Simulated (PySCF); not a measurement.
**C2H5ClSi (SMILES CC[Si]Cl): levels of theory compared**

Wanted: a comparison of 4 runs (MP2/pc-0, MP2/pc-1, MP2/aug-pc-1, MP2/pc-2) of C2H5ClSi. 

Program for the calculation: PySCF 2.14.0.

## 1. The molecule

The species is C2H5ClSi (9 atoms), meant as a singlet with charge 0. SMILES: `CC[Si]Cl`. Geometry: relaxed at PBE0-D4/def2-TZVP. This is one conformer, not always the lowest.

Bond lengths: C1–C2 1.519 Å, C2–Si3 1.893 Å, Si3–Cl4 2.091 Å, C1–H5 1.093 Å, C1–H6 1.092 Å, C1–H7 1.092 Å, C2–H8 1.103 Å, C2–H9 1.103 Å. Some angles: C1–C2–Si3 123.2°, C2–Si3–Cl4 101.5°, C1–C2–H8 111.3°, C1–C2–H9 111.3°, Si3–C2–H8 103.0°, Si3–C2–H9 103.0°, C2–C1–H5 111.6°, C2–C1–H6 111.2°, C2–C1–H7 111.2°, H8–C2–H9 102.8°.

## 2. A single-point energy at MP2/pc-0 (run 1)

Input file input.py:

```python
from pyscf import gto, scf, mp

molecule = gto.Mole()
molecule.atom = '''
C        0.398100       0.855400       0.105100
C       -0.690000      -0.132700      -0.277200
Si      -0.498700      -2.006500      -0.090400
Cl       1.433100      -2.152000       0.697200
H        0.088200       1.886900      -0.081300
H        1.313900       0.673400      -0.460500
H        0.656900       0.769200       1.162000
H       -1.629400       0.076600       0.262300
H       -0.983700      -0.016800      -1.334300
'''
molecule.verbose = 4
molecule.max_memory = 1860
molecule.basis = 'pc-0'
molecule.build()

calc0 = scf.RHF(molecule)
calc0.conv_tol = 1e-10
calc0.kernel()
if not calc0.converged:
    calc0 = calc0.newton().run(calc0.mo_coeff, calc0.mo_occ)

pt = mp.MP2(calc0, frozen=12).run()
etot = pt.e_tot
print(f'total energy: {etot:.8f} hartree')
```

The run is started by

```sh
$ OMP_NUM_THREADS=1 python input.py
```

Log:

```text
PySCF version 2.14.0

[... 63 lines left out ...]
converged SCF energy = -826.496948787541
[... 1 line left out ...]
******** <class 'pyscf.mp.mp2.RMP2'> ********
nocc = 12, nmo = 42
frozen orbitals 12
E(RMP2) = -826.734647926002  E_corr = -0.237699138460604
E(SCS-RMP2) = -826.739204810289  E_corr = -0.242256022747737
E_corr(same-spin) = -0.0495957039288327
E_corr(oppo-spin) = -0.188103434531772
total energy: -826.73464793 hartree
```

Run time: 1.2 s. Hardware: 1 thread of Intel Xeon Platinum 8259CL at 2.50GHz (Skylake/Cascade Lake), shared host; peak memory 0.13 GiB.

## 3. A single-point energy at MP2/pc-1 (run 2)

Input file geometry.xyz:

```xyz
9
C2H5ClSi
C      0.398100     0.855400     0.105100
C     -0.690000    -0.132700    -0.277200
Si    -0.498700    -2.006500    -0.090400
Cl     1.433100    -2.152000     0.697200
H      0.088200     1.886900    -0.081300
H      1.313900     0.673400    -0.460500
H      0.656900     0.769200     1.162000
H     -1.629400     0.076600     0.262300
H     -0.983700    -0.016800    -1.334300
```

Input file run.py:

```python
from pyscf import gto, scf, mp

system = gto.M(
    atom='geometry.xyz',
    basis='pc-1',
    verbose=3,
    max_memory=1860,
    charge=0,
)

mf = scf.RHF(system)
mf.conv_tol = 1e-10
mf.kernel()
if not mf.converged:
    mf = mf.newton().run(mf.mo_coeff, mf.mo_occ)

pt = mp.MP2(mf, frozen=12).run()
etot = pt.e_tot
print('E = %.10f Eh' % etot)
```

The run is started by

```sh
$ OMP_NUM_THREADS=1 python run.py
```

Log:

```text
converged SCF energy = -827.042745183809
E(RMP2) = -827.542988908809  E_corr = -0.500243724999548
E(SCS-RMP2) = -827.54166855595  E_corr = -0.498923372141132
E = -827.5429889088 Eh
```

Wall time 3.9 s (1 thread of Intel Xeon Platinum 8259CL at 2.50GHz (Skylake/Cascade Lake), shared host); peak memory 0.2 GiB.

Run 3 isn't shown in full; the table further down has it.

## 4. A single-point energy at MP2/pc-2 (run 4)

Input file job.py:

```python
from pyscf import gto, mp

mol = gto.M(
    atom=[
    ('C', (0.398100, 0.855400, 0.105100)),
    ('C', (-0.690000, -0.132700, -0.277200)),
    ('Si', (-0.498700, -2.006500, -0.090400)),
    ('Cl', (1.433100, -2.152000, 0.697200)),
    ('H', (0.088200, 1.886900, -0.081300)),
    ('H', (1.313900, 0.673400, -0.460500)),
    ('H', (0.656900, 0.769200, 1.162000)),
    ('H', (-1.629400, 0.076600, 0.262300)),
    ('H', (-0.983700, -0.016800, -1.334300)),
],
    verbose=3,
    basis='pc-2',
    max_memory=1860,
)

mf = mol.RHF()
mf.conv_tol = 1e-10
mf.kernel()
if not mf.converged:
    mf = mf.newton().run(mf.mo_coeff, mf.mo_occ)

pt = mp.MP2(mf, frozen=12).run()
etot = pt.e_tot
print('Final energy', etot)
```

The run is started by

```sh
$ OMP_NUM_THREADS=1 python job.py
```

Log:

```text
converged SCF energy = -827.135771564562
E(RMP2) = -827.758616792879  E_corr = -0.62284522831707
E(SCS-RMP2) = -827.761136044885  E_corr = -0.625364480323031
Final energy -827.7586167928789
```

It took 1.7 min on 1 thread of Intel Xeon Platinum 8259CL at 2.50GHz (Skylake/Cascade Lake), shared host; peak memory 2.9 GiB.

## 5. The series

```
run         level  energy (Eh)  dipole moment (D) of the reference  HOMO energy (eV)  LUMO energy (eV)  wall time
  1      MP2/pc-0  -826.734648                                2.99             -9.06              0.80      1.2 s
  2      MP2/pc-1  -827.542989                                2.31             -9.11              0.73      3.9 s
  3  MP2/aug-pc-1  -827.581172                                2.08             -9.05              0.52       12 s
  4      MP2/pc-2  -827.758617                                2.17             -9.04              0.69    1.7 min
```

Convergence of the total energy of singlet C2H5ClSi with the basis set, against the last point:

```
basis set  from the last (mEh)  wall time
     pc-0            +1023.969      1.2 s
     pc-1             +215.628      3.9 s
 aug-pc-1             +177.445       12 s
     pc-2               +0.000    1.7 min
```

Convergence of the dipole moment (Hartree–Fock density) of singlet C2H5ClSi with the basis set, against the last point:

```
basis set  from the last (D)  wall time
     pc-0            +0.8198      1.2 s
     pc-1            +0.1434      3.9 s
 aug-pc-1            -0.0899       12 s
     pc-2            +0.0000    1.7 min
```

## 6. Summary of results

| quantity | value |
| --- | --- |
| run 4: total energy | -827.75862 Eh |
| run 4: dipole moment (Hartree–Fock density) | 2.17 D |
| run 4: HOMO energy (Hartree–Fock orbitals) | -9.04 eV |
| run 4: LUMO energy (Hartree–Fock orbitals) | 0.69 eV |
| run 4: HOMO–LUMO gap (Hartree–Fock orbitals) | 9.73 eV |
| run 4: correlation energy (12 core orbitals frozen) | -622.8 mEh |

**Reading.** Over the runs the total energy spans 27.864 eV. All runs together took 2 min, the longest 1.7 min.
